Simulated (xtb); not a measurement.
# SiNH5SeS (SMILES N[SiH](S)[SeH]) at GFN2-xTB

Aim: a structure relaxation of SiNH5SeS. 

The results are computed with xtb 6.7.1.

2 further runs of the same task are left out: 1 that didn't finish, 1 set aside as unsound or not needed.

### Step 1. The system as given

The species is SiNH5SeS (9 atoms), meant as a singlet with charge 0. SMILES: `N[SiH](S)[SeH]`. The shape comes from a force field and isn't a relaxed structure. This is one conformer, not always the lowest. The run starts from this shape.

Bond lengths: N1–Si2 1.745 Å, Si2–S3 2.140 Å, Si2–Se4 2.211 Å, N1–H5 1.085 Å, N1–H6 1.106 Å, Si2–H7 1.497 Å, S3–H8 1.412 Å, Se4–H9 1.529 Å. Some angles: N1–Si2–S3 108.0°, N1–Si2–Se4 111.8°, S3–Si2–Se4 109.3°, N1–Si2–H7 108.7°, S3–Si2–H7 109.8°, Se4–Si2–H7 109.2°, Si2–N1–H5 108.4°, Si2–N1–H6 107.7°, Si2–S3–H8 91.8°, Si2–Se4–H9 92.6°.

### Step 2. A structure relaxation at GFN2-xTB

input.inp

```
$chrg 0
$spin 0
$end
```

struc.xyz

```xyz
9

N      0.255400     1.255000    -0.989500
Si     0.444600     0.078800     0.285300
S      1.039300    -1.772600    -0.607100
Se    -1.434100    -0.222900     1.411400
H     -0.567000     0.942600    -1.624000
H     -0.142700     2.182000    -0.535500
H      1.508800     0.555200     1.223500
H      1.176000    -2.387900     0.656300
H     -2.191800    -0.676500     0.162600
```

Launch:

```console
xtb struc.xyz --input input.inp --json --opt > run.log
```

Standard output:

```text
* xtb version 6.7.1
[...]
          :  # basis functions                  39          :
[...]
          :  # electrons                        26          :
[...]
          :  Hamiltonian                  GFN2-xTB          :
[...]
          :  net charge                          0          :
          :  unpaired electrons                  0          :
[...]
   *** convergence criteria satisfied after 13 iterations ***
[...]
   *** GEOMETRY OPTIMIZATION CONVERGED AFTER 48 ITERATIONS ***
[...]
   *** convergence criteria satisfied after 3 iterations ***
[...]
         ::                     SUMMARY                     ::
         :::::::::::::::::::::::::::::::::::::::::::::::::::::
         :: total energy             -13.682464332121 Eh    ::
         :: gradient norm              0.000761347390 Eh/a0 ::
         :: HOMO-LUMO gap              4.395621658308 eV    ::
         ::.................................................::
         :: SCC energy               -13.778606674197 Eh    ::
         :: -> isotropic ES            0.036780306724 Eh    ::
         :: -> anisotropic ES          0.001711922407 Eh    ::
         :: -> anisotropic XC          0.001361596922 Eh    ::
         :: -> dispersion             -0.006684439024 Eh    ::
         :: repulsion energy           0.096142342076 Eh    ::
         :: add. restraining           0.000000000000 Eh    ::
         :: total charge              -0.000000000000 e     ::
         :::::::::::::::::::::::::::::::::::::::::::::::::::::
[...]
        13        2.0000           -0.3850438             -10.4776 (HOMO)
        14                         -0.2235076              -6.0820 (LUMO)
[...]
     #   Z          covCN         q      C6AA      α(0)
     1   7          2.542    -0.365    29.452     8.060
     2  14          3.486     0.546    99.984    19.381
     3  16          1.798    -0.387   158.067    21.161
     4  34          1.797    -0.432   250.644    27.588
     5   1          0.861     0.174     1.247     1.749
     6   1          0.861     0.173     1.253     1.753
     7   1          0.919    -0.043     3.921     3.097
     8   1          0.923     0.167     1.284     1.772
     9   1          0.926     0.166     1.290     1.776
[...]
molecular dipole:
                 x           y           z       tot (Debye)
 q only:        0.313       0.699      -0.495
   full:        0.403       0.906      -0.400       2.717
molecular quadrupole (traceless):
[...]
          | TOTAL ENERGY              -13.682464332121 Eh   |
          | GRADIENT NORM               0.000761347390 Eh/α |
          | HOMO-LUMO GAP               4.395621658308 eV   |
           -------------------------------------------------
[...]
```

Standard error:

```text
normal termination of xtb
```

It took 0.42 s on 1 thread of Arm Neoverse N1, shared host.

Step by step:

| step | energy from the first frame kept (eV) |
| --- | --- |
| 0 | 0.0000 |
| 2 | -0.5274 |
| 4 | -0.5915 |
| 6 | -0.6097 |
| 8 | -0.6177 |
| 10 | -0.6226 |
| 12 | -0.6285 |
| 14 | -0.6343 |
| 16 | -0.6363 |
| 18 | -0.6379 |
| 20 | -0.6390 |
| 22 | -0.6412 |
| 24 | -0.6437 |
| 26 | -0.6463 |
| 28 | -0.6478 |
| 30 | -0.6524 |
| 32 | -0.6550 |
| 34 | -0.6597 |
| 36 | -0.6650 |
| 38 | -0.6683 |
| 40 | -0.6705 |
| 42 | -0.6711 |
| 44 | -0.6718 |
| 46 | -0.6722 |
| 47 | -0.6724 |

After the run. Bond lengths: N1–Si2 1.708 Å, Si2–S3 2.153 Å, Si2–Se4 2.299 Å, N1–H5 1.006 Å, N1–H6 1.006 Å, Si2–H7 1.460 Å, S3–H8 1.323 Å, Se4–H9 1.432 Å. Some angles: N1–Si2–S3 103.4°, N1–Si2–Se4 107.4°, S3–Si2–Se4 114.4°, N1–Si2–H7 120.0°, S3–Si2–H7 108.4°, Se4–Si2–H7 103.8°, Si2–N1–H5 120.3°, Si2–N1–H6 120.4°, Si2–S3–H8 96.1°, Si2–Se4–H9 95.4°.

### Step 3. What came out

At GFN2-xTB:

| quantity | value |
| --- | --- |
| total energy at the end | -13.68246 Eh |
| dipole moment | 2.72 D |
| HOMO energy | -10.48 eV |
| LUMO energy | -6.08 eV |
| HOMO–LUMO gap | 4.40 eV |
| dispersion energy | -17.55 kJ/mol |
| mean polarisability (D4 model) | 86.3 bohr³ |

In words: At the final geometry: Bond lengths: N1–Si2 1.708 Å, Si2–S3 2.153 Å, Si2–Se4 2.299 Å, N1–H5 1.006 Å, N1–H6 1.006 Å, Si2–H7 1.460 Å, S3–H8 1.323 Å, Se4–H9 1.432 Å. Some angles: N1–Si2–S3 103.4°, N1–Si2–Se4 107.4°, S3–Si2–Se4 114.4°, N1–Si2–H7 120.0°, S3–Si2–H7 108.4°, Se4–Si2–H7 103.8°, Si2–N1–H5 120.3°, Si2–N1–H6 120.4°, Si2–S3–H8 96.1°, Si2–Se4–H9 95.4°. The optimisation took 48 steps and changed the energy by -0.672 eV. Mulliken charges run from -0.43 on Se4 to +0.55 on Si2.
